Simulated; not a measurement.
# MP2/6-31G(d) (spherical functions) run of C4H9Br (1-bromobutane)

Aim: the vertical singlet–triplet gap of C4H9Br (1-bromobutane) at MP2/6-31G* (spherical functions), from 2 runs. 

The calculation is run with an electronic-structure code.

42 further runs of the same task are left out: 42 set aside as unsound or not needed. Runs told in other sessions of the task aren't counted.

## Step 1: Starting point

The species is C4H9Br (14 atoms), meant as a singlet with charge 0. SMILES: `CCCCBr`. The coordinates come from a PBE0-D4/def2-TZVP relaxation. This is one conformer, not always the lowest.

Bond lengths: C1–C2 1.518 Å, C2–C3 1.519 Å, C3–C4 1.509 Å, C4–Br5 1.953 Å, C1–H6 1.094 Å, C1–H7 1.093 Å, C1–H8 1.092 Å, C2–H9 1.094 Å, C2–H10 1.096 Å, C3–H11 1.095 Å, C3–H12 1.099 Å, C4–H13 1.089 Å, C4–H14 1.088 Å. Some angles: C1–C2–C3 112.5°, C2–C3–C4 114.6°, C3–C4–Br5 112.5°, C1–C2–H9 109.9°, C1–C2–H10 109.8°, C3–C2–H9 109.1°, C3–C2–H10 109.1°, C2–C1–H6 111.4°, C2–C1–H7 111.1°, C2–C1–H8 111.4°.

## Step 2: A single-point energy at MP2/6-31G(d) (spherical functions)

File molecule.yaml:

```yaml
crystal:
  periodic: [false, false, false]
  atoms:
    - {symbol: C, position_ang: [-1.516500, 0.760050, 0.991960]}
    - {symbol: C, position_ang: [-0.650650, 0.363290, -0.190420]}
    - {symbol: C, position_ang: [0.578470, -0.424140, 0.228600]}
    - {symbol: C, position_ang: [1.459110, -0.870240, -0.912380]}
    - {symbol: Br, position_ang: [2.304120, 0.629030, -1.836590]}
    - {symbol: H, position_ang: [-1.867060, -0.118230, 1.541580]}
    - {symbol: H, position_ang: [-0.959630, 1.387090, 1.693700]}
    - {symbol: H, position_ang: [-2.395290, 1.322980, 0.670930]}
    - {symbol: H, position_ang: [-0.334750, 1.256960, -0.736500]}
    - {symbol: H, position_ang: [-1.237300, -0.236170, -0.896350]}
    - {symbol: H, position_ang: [1.172270, 0.156930, 0.941720]}
    - {symbol: H, position_ang: [0.263390, -1.333560, 0.758370]}
    - {symbol: H, position_ang: [0.898830, -1.401790, -1.680720]}
    - {symbol: H, position_ang: [2.285010, -1.492170, -0.573910]}
basis:
  gaussian:
    orbitals: 6-31G_st_-spherical.json
correlation:
  method: mp2
  frozen_orbitals: {Br: 9, C: 1, H: 0}
accuracy: high
```

The basis set 6-31G* is read from a file made from the Basis Set Exchange's data (not shown).

On the command line:

```console
$ dft run molecule.yaml --threads 1 --pin off --max-ram 3480MiB --events-out events.jsonl --progress --plain --runs-dir runs
```

The program printed:

```text
Warning: RAYON_NUM_THREADS=1 ignored (pool sized by the plan → 1); use --threads N
Functional definition: HF
  name "HF"
  exchange = exact_x
  correlation = 0
2548 factors; integrals over basis functions are off by at most 1.3e-8 eV
mean field evaluation 1: about -74252.6873 eV, gradient 2.6e1 eV
mean field evaluation 2: about -74252.7876 eV, gradient 2.6e1 eV
mean field evaluation 4: about -74254.9133 eV, gradient 3.1e0 eV
mean field evaluation 8: about -74254.9425 eV, gradient 1.3e-1 eV
mean field -74254.94261599 eV, -2728.8188093300 hartree, gradient 3.4e-8 eV, S^2 0.000000; 0 other end points of the search recorded, 0 dependent functions left out
13 core orbitals not correlated: weight in the atoms' cores, before any rotation towards them, 1.000 or more for the frozen orbitals, at most 0.000 for the correlated occupied ones
reference -74254.94261599 eV, -2728.8188093300 hartree; 21, 21 occupied and 72, 72 virtual orbitals, 2548 factors
second order -21.07198652 eV of doubles, -0.00000000 eV of singles
Total energy: -74276.01460251 eV, -2729.5931905513 hartree
```

It took 4.2 s on 1 thread of Intel Xeon 6975P-C (Granite Rapids), shared host; peak memory 0.4 GiB.

## Step 3: The triplet at the same level

File in.yaml:

```yaml
crystal:
  periodic: [false, false, false]
  atoms:
    - {symbol: C, position_ang: [-1.516500, 0.760050, 0.991960]}
    - {symbol: C, position_ang: [-0.650650, 0.363290, -0.190420]}
    - {symbol: C, position_ang: [0.578470, -0.424140, 0.228600]}
    - {symbol: C, position_ang: [1.459110, -0.870240, -0.912380]}
    - {symbol: Br, position_ang: [2.304120, 0.629030, -1.836590]}
    - {symbol: H, position_ang: [-1.867060, -0.118230, 1.541580]}
    - {symbol: H, position_ang: [-0.959630, 1.387090, 1.693700]}
    - {symbol: H, position_ang: [-2.395290, 1.322980, 0.670930]}
    - {symbol: H, position_ang: [-0.334750, 1.256960, -0.736500]}
    - {symbol: H, position_ang: [-1.237300, -0.236170, -0.896350]}
    - {symbol: H, position_ang: [1.172270, 0.156930, 0.941720]}
    - {symbol: H, position_ang: [0.263390, -1.333560, 0.758370]}
    - {symbol: H, position_ang: [0.898830, -1.401790, -1.680720]}
    - {symbol: H, position_ang: [2.285010, -1.492170, -0.573910]}
basis:
  gaussian: {orbitals: 6-31G_st_-spherical.json}
magnetization: {spin_polarized: true, initial_magnetization: 2}
correlation: {method: mp2, frozen_orbitals: {Br: 9, C: 1, H: 0}}
accuracy: high
```

The basis set 6-31G* is read from a file made from the Basis Set Exchange's data (not shown).

On the command line:

```console
$ dft run in.yaml --threads 1 --pin off --max-ram 3480MiB --events-out events.jsonl --progress --plain --runs-dir runs
```

The program printed, shortened:

```text
Warning: RAYON_NUM_THREADS=1 ignored (pool sized by the plan → 1); use --threads N
[... 2 set-up lines as earlier in the session ...]
[...]
2548 factors; integrals over basis functions are off by at most 1.3e-8 eV
[...]
mean field -74249.30308892 eV, -2728.6115605325 hartree, gradient 2.2e-8 eV, S^2 2.016365; 6 other end points of the search recorded, 0 dependent functions left out
13 core orbitals not correlated: weight in the atoms' cores, before any rotation towards them, 1.000 or more for the frozen orbitals, at most 0.000 for the correlated occupied ones
reference -74249.30308892 eV, -2728.6115605325 hartree; 22, 20 occupied and 71, 73 virtual orbitals, 2548 factors
second order -20.51900153 eV of doubles, -0.00000000 eV of singles
Total energy: -74269.82209044 eV, -2729.3656199303 hartree
```

It took 14 s on 1 thread of Intel Xeon 6975P-C (Granite Rapids), shared host; peak memory 0.59 GiB.

## Step 4: Summary of results

At MP2/6-31G* (spherical functions), 13 core orbitals frozen:

| quantity | value |
| --- | --- |
| singlet: total energy | -2729.59319 Eh |
| singlet: correlation energy (13 core orbitals frozen) | -774.4 mEh |
| triplet: total energy | -2729.36562 Eh |
| triplet: correlation energy (13 core orbitals frozen) | -754.1 mEh |
| triplet: ⟨S²⟩ of the reference determinant | 2.016 |
| vertical energy of the triplet above the singlet | 6.193 eV |

In words: At this shape the triplet lies 6.19 eV (597 kJ/mol) above the singlet.
